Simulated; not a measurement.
# HfBBr2: one candidate of a structure search, part 3 of 4

Where does this trial cell of HfBBr2 go when cell and atoms are let free?

DFT PBE, scalar-relativistic, plane waves, PAW. Earlier steps stand in the parts before.

### Step 4. Coarse relaxation, continued

The end of the coarse run is made exact in the group found at a tolerance of 0.06 Å and reduced to its primitive cell.

File input.yaml:

```yaml
crystal:
  lattice:
    - [4.9586393421, 0.0, 0.0]
    - [-2.479319671, 4.2943076385, 0.0]
    - [0.0, 0.0, 4.4074679234]
  atoms:
    - { symbol: Hf, position: [0.0, 0.0, 0.5] }
    - { symbol: B, position: [0.0, 0.0, 0.0] }
    - { symbol: Br, position: [0.3333333333, 0.6666666667, 0.6638902885] }
    - { symbol: Br, position: [0.6666666667, 0.3333333333, 0.3361097115] }
basis:
  ecutwfc: 420
kpoints:
  mp_grid: { grid: [6, 6, 4] }
hamiltonian:
  xc: pbe
scf:
  occupations: { method: gaussian, width: 0.1 }
  lower_state_search: "off"
output:
  forces: true
  stress: true
  eigenvalues: true
relax:
  adjacent_minimum: "off"
  f_tol: 0.04
  max_steps: 70
  cell: { stress_tol: 0.4 }
```

Launch:

```bash
dft run input.yaml --threads 1 --pin off --max-ram 2048MiB --backend cpu --events-out ev --progress --plain --runs-dir out
```

The program printed:

```text
Warning: RAYON_NUM_THREADS=1 ignored (pool sized by the plan → 1); use --threads N
Engine: dft, x86_64-unknown-linux-gnu
Pseudopotentials: kind: paw
Pseudopotential: Hf, paw, valence charge 26, recommended cutoff 420 eV (normal), Hf.paw
Pseudopotential: B, paw, valence charge 3, recommended cutoff 420 eV (normal), B.paw
Pseudopotential: Br, paw, valence charge 7, recommended cutoff 420 eV (normal), Br.paw
Functional definition: PBE
  parameter kappa = 0.804
  parameter beta = 0.06672455060314922
  exchange = pbe_x(kappa = kappa, mu = beta*pi^2/3)
  correlation = pbe_c(beta = beta)
Crystal: 4 atoms, lattice volume = 93.852 Å³
Basis set: ecut = 420 eV, 1797 PW (Γ), exchange–correlation on 72×72×60 points (8 copies of the dense FFT grid, shifted against one another)
Bands: 26, of which v1, the nominal top of the filled ones, is band 22 counted from 1 (21 counted from 0)
Symmetry: 12 space group operations
Space group: P-3m1 (ITA 164), of the structure as read, at distance tolerance 4.5e-5 Å
k-points: 24 of 144
Non-local potential: Hf, projectors of the file, l = 0: 3, l = 1: 2, l = 2: 2, l = 3: 3
Non-local potential: B, projectors of the file, l = 0: 2, l = 1: 2, l = 2: 1
Non-local potential: Br, projectors of the file, l = 0: 2, l = 1: 2, l = 2: 2
PAW form: soft (Blöchl's): semilocal exchange-correlation on the pseudo side does not see the compensation charge
PAW one-centre angular grid: Hf, 590 points (default); XC on 64 Gauss nodes
PAW one-centre angular grid: B, 110 points (default); XC on 64 Gauss nodes
PAW one-centre angular grid: Br, 110 points (default); XC on 64 Gauss nodes
Initial density: superposition of atomic densities (neutral atoms: chi_scale 0, normalization atom), corrected by the library's trained network
Initial wavefunctions: pseudopotential atomic-orbital guess
Functional: x = pbe(κ = 0.804, μ = 0.2195149727645171), c = pbe(β = 0.06672455060314922)
SCF iter   1: F=—  HF=-21442.469064 eV  |F-HF|=—  |Δ(HF+E_count)|=         —  Δρ=7.37e-3  dr2=7.81e-2  ethr=1.77e-3  ⟨swp⟩=6.2  Hψ=2629  notcnv=0
preconditioner: auto → LDOS  [metal: Δε(μ)=0.022 eV  Ē_g=10.571 eV  σ=0.100 eV  W_gap=0.12  n_scr=20 (ndim 8)  ℏωp=22.7 eV  f_vac=0.036  D(μ)=4.55/eV (n_scr^D=46)  β→1.0]
SCF iter   2: F=—  HF=-21442.458704 eV  |F-HF|=—  |Δ(HF+E_count)|=   1.04e-2  Δρ=3.78e-3  dr2=3.35e-2  ethr=1.82e-4  ⟨swp⟩=2.4  Hψ=1025  notcnv=0  defer=4
SCF iter   3: F=—  HF=-21442.454624 eV  |F-HF|=—  |Δ(HF+E_count)|=   4.08e-3  Δρ=2.57e-3  dr2=1.02e-2  ethr=7.78e-5  ⟨swp⟩=2.0  Hψ=985  notcnv=0  defer=4
SCF iter   4: F=—  HF=-21442.452396 eV  |F-HF|=—  |Δ(HF+E_count)|=   2.23e-3  Δρ=1.29e-3  dr2=2.89e-3  ethr=2.37e-5  ⟨swp⟩=2.0  Hψ=1048  notcnv=0  defer=4
SCF iter   5: F=—  HF=-21442.451175 eV  |F-HF|=—  |Δ(HF+E_count)|=   1.22e-3  Δρ=4.66e-4  dr2=2.76e-4  ethr=6.72e-6  ⟨swp⟩=2.0  Hψ=1107  notcnv=0  defer=4
SCF iter   6: F=—  HF=-21442.451189 eV  |F-HF|=—  |Δ(HF+E_count)|=   1.38e-5  Δρ=1.79e-4  dr2=4.57e-5  ethr=6.42e-7  ⟨swp⟩=2.0  Hψ=1125  notcnv=0  defer=4
SCF iter   7: F=—  HF=-21442.451197 eV  |F-HF|=—  |Δ(HF+E_count)|=   7.54e-6  Δρ=5.70e-5  dr2=5.35e-6  ethr=1.06e-7  ⟨swp⟩=2.7  Hψ=1129  notcnv=0  defer=6
SCF iter   8: F=—  HF=-21442.451196 eV  |F-HF|=—  |Δ(HF+E_count)|=   9.11e-7  Δρ=1.96e-5  dr2=6.84e-7  ethr=1.24e-8  ⟨swp⟩=2.1  Hψ=774  notcnv=0  defer=6
SCF iter   9: F=-21442.451196 eV  HF=-21442.451196 eV  |F-HF|=2.69e-9  |Δ(HF+E_count)|=   4.75e-8  Δρ=3.14e-6  dr2=1.09e-8  ethr=2.33e-10  ⟨swp⟩=5.1  Hψ=3100  notcnv=0
SCF 1 converged in 9 iterations: F = -21442.451196 eV  dr2 = 1.09e-8
relax step   1: F+E_penalty+E_count = -21442.45119557 eV  Δ(F+E_penalty+E_count) = +0.000e0 eV  max|allowed force component| = 3.330e-2 eV/Å  Δτ_max = 0.0000 Å  P = +2.165 GPa  Ω = 93.852 Å³  (9 SCF iters, dr2 threshold 1.00e-7 eV, accepted)
Crystal: 4 atoms, lattice volume = 95.091 Å³
Basis set: ecut = 420 eV, 1833 PW (Γ), exchange–correlation on 72×72×60 points (8 copies of the dense FFT grid, shifted against one another)
Initial density: handed on by an earlier stage of this run
Initial wavefunctions: those handed on with the density
iter 1 solved again at ethr=1.80e-4 eV; its pass at ethr=3.10e-3 eV (dr2=7.76e-2 eV) is discarded
SCF iter   1: F=—  HF=-21442.667057 eV  |F-HF|=—  |Δ(HF+E_count)|=         —  Δρ=6.06e-3  dr2=8.04e-2  ethr=1.80e-4  ⟨swp⟩=1.6  Hψ=3695  notcnv=0
preconditioner: auto → LDOS  [metal: Δε(μ)=0.033 eV  Ē_g=10.759 eV  σ=0.100 eV  W_gap=0.18  n_scr=20 (ndim 8)  ℏωp=22.5 eV  f_vac=0.053  D(μ)=4.70/eV (n_scr^D=46)  β→1.0]
SCF iter   2: F=—  HF=-21442.650987 eV  |F-HF|=—  |Δ(HF+E_count)|=   1.61e-2  Δρ=3.45e-3  dr2=1.91e-2  ethr=1.80e-4  ⟨swp⟩=2.2  Hψ=1038  notcnv=0
SCF iter   3: F=—  HF=-21442.649446 eV  |F-HF|=—  |Δ(HF+E_count)|=   1.54e-3  Δρ=2.22e-3  dr2=1.27e-2  ethr=4.44e-5  ⟨swp⟩=2.0  Hψ=1034  notcnv=0
SCF iter   4: F=—  HF=-21442.646816 eV  |F-HF|=—  |Δ(HF+E_count)|=   2.63e-3  Δρ=9.79e-4  dr2=1.27e-3  ethr=2.96e-5  ⟨swp⟩=2.0  Hψ=1024  notcnv=0
SCF iter   5: F=—  HF=-21442.646061 eV  |F-HF|=—  |Δ(HF+E_count)|=   7.55e-4  Δρ=5.02e-4  dr2=3.45e-4  ethr=2.95e-6  ⟨swp⟩=2.0  Hψ=1158  notcnv=0
SCF iter   6: F=—  HF=-21442.646049 eV  |F-HF|=—  |Δ(HF+E_count)|=   1.22e-5  Δρ=1.93e-4  dr2=4.96e-5  ethr=8.02e-7  ⟨swp⟩=2.0  Hψ=1057  notcnv=0
SCF iter   7: F=—  HF=-21442.646055 eV  |F-HF|=—  |Δ(HF+E_count)|=   6.18e-6  Δρ=7.22e-5  dr2=1.03e-5  ethr=1.15e-7  ⟨swp⟩=2.1  Hψ=880  notcnv=0
SCF iter   8: F=—  HF=-21442.646053 eV  |F-HF|=—  |Δ(HF+E_count)|=   1.93e-6  Δρ=1.85e-5  dr2=4.73e-7  ethr=2.40e-8  ⟨swp⟩=2.2  Hψ=1044  notcnv=0
SCF iter   9: F=-21442.646053 eV  HF=-21442.646053 eV  |F-HF|=1.45e-8  |Δ(HF+E_count)|=   3.56e-8  Δρ=4.58e-6  dr2=2.15e-8  ethr=9.30e-10  ⟨swp⟩=6.9  Hψ=3096  notcnv=0
SCF 2 converged in 9 iterations: F = -21442.646053 eV  dr2 = 2.15e-8
relax step   2: F+E_penalty+E_count = -21442.64605325 eV  Δ(F+E_penalty+E_count) = -1.949e-1 eV  max|allowed force component| = 1.042e-1 eV/Å  Δτ_max = 0.0188 Å  P = +0.354 GPa  Ω = 95.091 Å³  energy of the carried Pulay correction = -7.612e-4 eV  (9 SCF iters, dr2 threshold 4.00e-7 eV, accepted)
Crystal: 4 atoms, lattice volume = 93.894 Å³
Basis set: ecut = 420 eV, 1803 PW (Γ), exchange–correlation on 72×72×60 points (8 copies of the dense FFT grid, shifted against one another)
iter 1 solved again at ethr=9.93e-5 eV; its pass at ethr=3.10e-3 eV (dr2=4.27e-2 eV) is discarded
SCF iter   1: F=—  HF=-21442.678989 eV  |F-HF|=—  |Δ(HF+E_count)|=         —  Δρ=4.37e-3  dr2=4.33e-2  ethr=9.93e-5  ⟨swp⟩=1.3  Hψ=3478  notcnv=0
preconditioner: auto → LDOS  [metal: Δε(μ)=0.032 eV  Ē_g=10.768 eV  σ=0.100 eV  W_gap=0.18  n_scr=20 (ndim 8)  ℏωp=22.7 eV  f_vac=0.041  D(μ)=3.70/eV (n_scr^D=26)  β→1.0]
SCF iter   2: F=—  HF=-21442.671720 eV  |F-HF|=—  |Δ(HF+E_count)|=   7.27e-3  Δρ=2.74e-3  dr2=1.02e-2  ethr=9.93e-5  ⟨swp⟩=2.0  Hψ=1068  notcnv=0
SCF iter   3: F=—  HF=-21442.668631 eV  |F-HF|=—  |Δ(HF+E_count)|=   3.09e-3  Δρ=1.03e-3  dr2=2.13e-3  ethr=2.36e-5  ⟨swp⟩=2.0  Hψ=1071  notcnv=0
SCF iter   4: F=—  HF=-21442.668424 eV  |F-HF|=—  |Δ(HF+E_count)|=   2.07e-4  Δρ=5.92e-4  dr2=7.91e-4  ethr=4.95e-6  ⟨swp⟩=2.4  Hψ=1118  notcnv=0
SCF iter   5: F=—  HF=-21442.668220 eV  |F-HF|=—  |Δ(HF+E_count)|=   2.03e-4  Δρ=2.20e-4  dr2=6.43e-5  ethr=1.84e-6  ⟨swp⟩=2.0  Hψ=1103  notcnv=0
SCF iter   6: F=—  HF=-21442.668186 eV  |F-HF|=—  |Δ(HF+E_count)|=   3.44e-5  Δρ=8.19e-5  dr2=1.01e-5  ethr=1.50e-7  ⟨swp⟩=2.0  Hψ=1065  notcnv=0
SCF iter   7: F=—  HF=-21442.668187 eV  |F-HF|=—  |Δ(HF+E_count)|=   1.09e-6  Δρ=1.88e-5  dr2=4.99e-7  ethr=2.35e-8  ⟨swp⟩=2.0  Hψ=832  notcnv=0
SCF iter   8: F=-21442.668187 eV  HF=-21442.668187 eV  |F-HF|=3.25e-8  |Δ(HF+E_count)|=   2.49e-7  Δρ=5.12e-6  dr2=5.13e-8  ethr=9.30e-10  ⟨swp⟩=7.1  Hψ=3195  notcnv=0
SCF 3 converged in 8 iterations: F = -21442.668187 eV  dr2 = 5.13e-8
relax step   3: F+E_penalty+E_count = -21442.66818708 eV  Δ(F+E_penalty+E_count) = -2.213e-2 eV  max|allowed force component| = 1.771e-2 eV/Å  Δτ_max = 0.0875 Å  P = -0.146 GPa  Ω = 93.894 Å³  energy of the carried Pulay correction = -6.292e-4 eV  (8 SCF iters, dr2 threshold 4.00e-7 eV, accepted)
Basis set: ecut = 420 eV, 1803 PW (Γ), exchange–correlation on 72×72×64 points (8 copies of the dense FFT grid, shifted against one another)
Initial wavefunctions: pseudopotential atomic-orbital guess (no wavefunctions were taken with the density)
iter 1 solved again at ethr=1.72e-7 eV; its pass at ethr=3.10e-3 eV (dr2=7.41e-5 eV) is discarded
SCF iter   1: F=—  HF=-21442.669290 eV  |F-HF|=—  |Δ(HF+E_count)|=         —  Δρ=1.03e-4  dr2=1.16e-6  ethr=1.72e-7  ⟨swp⟩=4.1  Hψ=4708  notcnv=0
preconditioner: auto → LDOS  [metal: Δε(μ)=0.026 eV  Ē_g=10.744 eV  σ=0.100 eV  W_gap=0.14  n_scr=20 (ndim 8)  ℏωp=22.7 eV  f_vac=0.044  D(μ)=3.60/eV (n_scr^D=26)  β→1.0]
SCF iter   2: F=—  HF=-21442.669299 eV  |F-HF|=—  |Δ(HF+E_count)|=   9.61e-6  Δρ=1.90e-5  dr2=4.43e-7  ethr=2.71e-9  ⟨swp⟩=2.4  Hψ=1159  notcnv=0
SCF iter   3: F=—  HF=-21442.669299 eV  |F-HF|=—  |Δ(HF+E_count)|=   4.06e-7  Δρ=1.20e-5  dr2=6.47e-8  ethr=1.03e-9  ⟨swp⟩=2.8  Hψ=1217  notcnv=0
SCF iter   4: F=—  HF=-21442.669299 eV  |F-HF|=—  |Δ(HF+E_count)|=   1.10e-7  Δρ=3.60e-6  dr2=7.30e-9  ethr=1.50e-10  ⟨swp⟩=2.1  Hψ=1141  notcnv=0
SCF iter   5: F=-21442.669299 eV  HF=-21442.669299 eV  |F-HF|=1.33e-9  |Δ(HF+E_count)|=   4.27e-9  Δρ=1.13e-6  dr2=1.83e-9  ethr=5.95e-12  ⟨swp⟩=6.2  Hψ=2817  notcnv=0
SCF 4 converged in 5 iterations: F = -21442.669299 eV  dr2 = 1.83e-9
relax step   4: F+E_penalty+E_count = -21442.66929890 eV  Δ(F+E_penalty+E_count) = -1.112e-3 eV  max|allowed force component| = 1.775e-2 eV/Å  Δτ_max = 0.0000 Å  P = -0.142 GPa  Ω = 93.894 Å³  stress off target by 2.02e-1 GPa  SCF on the basis re-selected at this cell (its energy is not comparable with the rows above)  (5 SCF iters)
basis re-selected at this cell: Δ(F+E_penalty+E_count) = -1.112e-3 eV, ΔP = +0.005 GPa vs the last step (what re-selecting the basis moved, of the pressure what is left beyond the Pulay correction that the steps carried, after the strain that the cell walked since its last selection, with what the two solves' SCF thresholds leave and, on support functions, any second-order correction that the steps lacked; it is no measure of the basis error at this ecutwfc). The dense FFT grid was sized anew with the basis: this SCF ran on 36×36×32 points, the steps before it on 36×36×30, so part of this shift can come from that change (see relax.cell in the input reference). This SCF's stress stands 2.02e-1 GPa from its target on what of the cell is left free (relax.cell.stress_tol is 4.00e-1 GPa) and its largest allowed force component is 1.78e-2 eV/Å (relax.f_tol is 4.00e-2 eV/Å): within both
SCF converged after 5 iterations
Free energy (F): -21442.669299 eV
Harris-Foulkes:  -21442.669299 eV  (|F-HF|=1.33e-9)
Internal energy: -21442.651299 eV  (E = F + TS)
E sigma→0 (E₀):  -21442.660299 eV
Entropy (-TS):   -0.018000 eV (-4.500 meV/atom)
Fermi energy:    8.808475 eV
--- Per-component energies (eV) ---
  E_band       = -253.910111
  E_kinetic    = 726.049323
  E_local      = -8030.033935  (includes V_loc(G=0)·N_el)
  E_nonlocal   = -1088.964933
  E_hartree    = 3621.395852
  E_xc         = -855.699348
  E_vxc        = -504.480753  (∫ρ·V_xc dr)
  E_paw        = -11497.995071  (= ΣΔE_a)
  E_vpaw       = 1400.725592  (= ΣTr[D̂ρ^β])
  E_aug_tail   = -0.000003  (compensation charges beyond the density's cutoff)
  E_ewald      = -4317.403185
  E_smearing   = -0.018000  (= −TS)
  E_closure    = 0.000000  (closes the sum)
  Σ components = -21442.669299   (vs F -21442.669299, Δ=0.00e0)
--- Forces (eV/Å), atoms counted from 1 ---
  atom   1  Hf    -0.00000000    -0.00000000     0.00000000
  atom   2  B      0.00000000    -0.00000000     0.00000000
  atom   3  Br     0.00000000     0.00000000    -0.01775108
  atom   4  Br    -0.00000000     0.00000000     0.01775108
  max |Σ_I F_I| component: 5.55e-17 eV/Å
--- Stress (GPa, compression-positive) ---
       -0.201788       0.000000       0.000000
        0.000000      -0.201788       0.000000
        0.000000       0.000000      -0.021046
  P = ⅓ Tr σ = -0.1415 GPa (-1.415 kbar)
--- Band table (eV; the first three rows and the last of 24) ---
  k-point 0: bands = ["-54.2013", "-23.0031", "-23.0031", "-22.5241", "-8.1619", "-6.9237", "-4.2818", "-4.2699", "-4.1785", "-4.1785", "-4.0952", "-4.0952", "-4.0702", "2.1633", "2.9149", "2.9149", "4.4582", "4.9331", "4.9331", "5.6187", "9.6166", "9.6166", "9.6266", "10.2156", "10.2156", "11.0978"]
  k-point 1: bands = ["-54.2014", "-23.0028", "-23.0028", "-22.5252", "-8.0840", "-6.9986", "-4.2818", "-4.2712", "-4.1787", "-4.1787", "-4.0942", "-4.0942", "-4.0721", "2.4945", "2.9652", "2.9652", "4.4415", "4.9408", "4.9408", "5.3832", "8.1590", "8.3205", "8.3205", "11.4946", "11.9377", "11.9377"]
  k-point 2: bands = ["-54.2014", "-23.0025", "-23.0025", "-22.5263", "-7.9928", "-7.0870", "-4.2818", "-4.2724", "-4.1788", "-4.1788", "-4.0931", "-4.0931", "-4.0738", "2.9288", "3.0152", "3.0152", "4.2329", "4.9661", "4.9661", "6.0519", "6.1540", "7.6996", "7.6996", "11.7942", "12.4423", "12.4423"]
  k-point 23: bands = ["-54.2013", "-23.0103", "-23.0103", "-22.5245", "-7.4522", "-7.4522", "-4.2883", "-4.2846", "-4.1751", "-4.1751", "-4.0932", "-4.0932", "-4.0761", "2.2600", "2.8303", "2.8303", "2.9756", "5.4777", "5.4777", "6.5056", "6.6591", "8.6796", "8.6796", "10.6175", "10.6175", "11.9789"]
--- Relaxed structure (3 steps of the walk, 3 accepted, 1 SCFs on fresh bases) ---
  F+E_penalty+E_count = -21442.66929890 eV   max|allowed force component| = 1.775e-2 eV/Å   (the final SCF, on the basis selected at the relaxed cell)
  cell:  # Å, volume = 93.8942 Å³
    - [4.811882428083646, -2.80130827128582e-11, 8.405845180969128e-34]
    - [-2.4059412140175627, 4.16721242275839, 6.716590610150566e-34]
    - [7.47150386393378e-34, 1.1207255795900668e-33, 4.6825020679836]
  atoms:
    - { symbol: Hf, position: [-6.069149535585262e-35, 1.5696953671671033e-34, 0.5] }
    - { symbol: B, position: [-1.4945884732397355e-34, -2.018179757801568e-34, -1.9679365864092442e-19] }
    - { symbol: Br, position: [0.33333333333333326, 0.6666666666666669, 0.6880117438302201] }
    - { symbol: Br, position: [0.6666666666666667, 0.33333333333333337, 0.31198825616977977] }
```

Wall time 9.4 s (1 thread of Intel Xeon 6975P-C (Granite Rapids), shared host); peak memory 0.46 GiB.

The steps of the relaxation:

```csv
step,energy from step 1 (eV/cell),largest force component (eV/Å),pressure (GPa),volume (Å³)
1,0.0000,0.0333,2.17,93.85
2,-0.1949,0.1042,0.35,95.09
3,-0.2170,0.0177,-0.15,93.89
4,-0.2181,0.0178,-0.14,93.89
```

Step 1 is the start. Step 4 repeats the geometry before it on a plane-wave basis chosen anew for that cell, so its energy need not be comparable with the rows above.

|  | before | after | change |
| --- | --- | --- | --- |
| a (Å) | 4.959 | 4.812 | -3.0 % |
| b (Å) | 4.959 | 4.812 | -3.0 % |
| c (Å) | 4.407 | 4.683 | +6.2 % |
| volume (Å³/atom) | 23.46 | 23.47 | 0.0 % |
| shortest distance (Å) | 2.204 | 2.341 | +6.2 % |
| space group (0.01 Å) | P-3m1 | P-3m1 | same |

Forces and stress were held to the start's 12 operations: a distortion of lower symmetry was not tested.

[end of part 3 of 4]
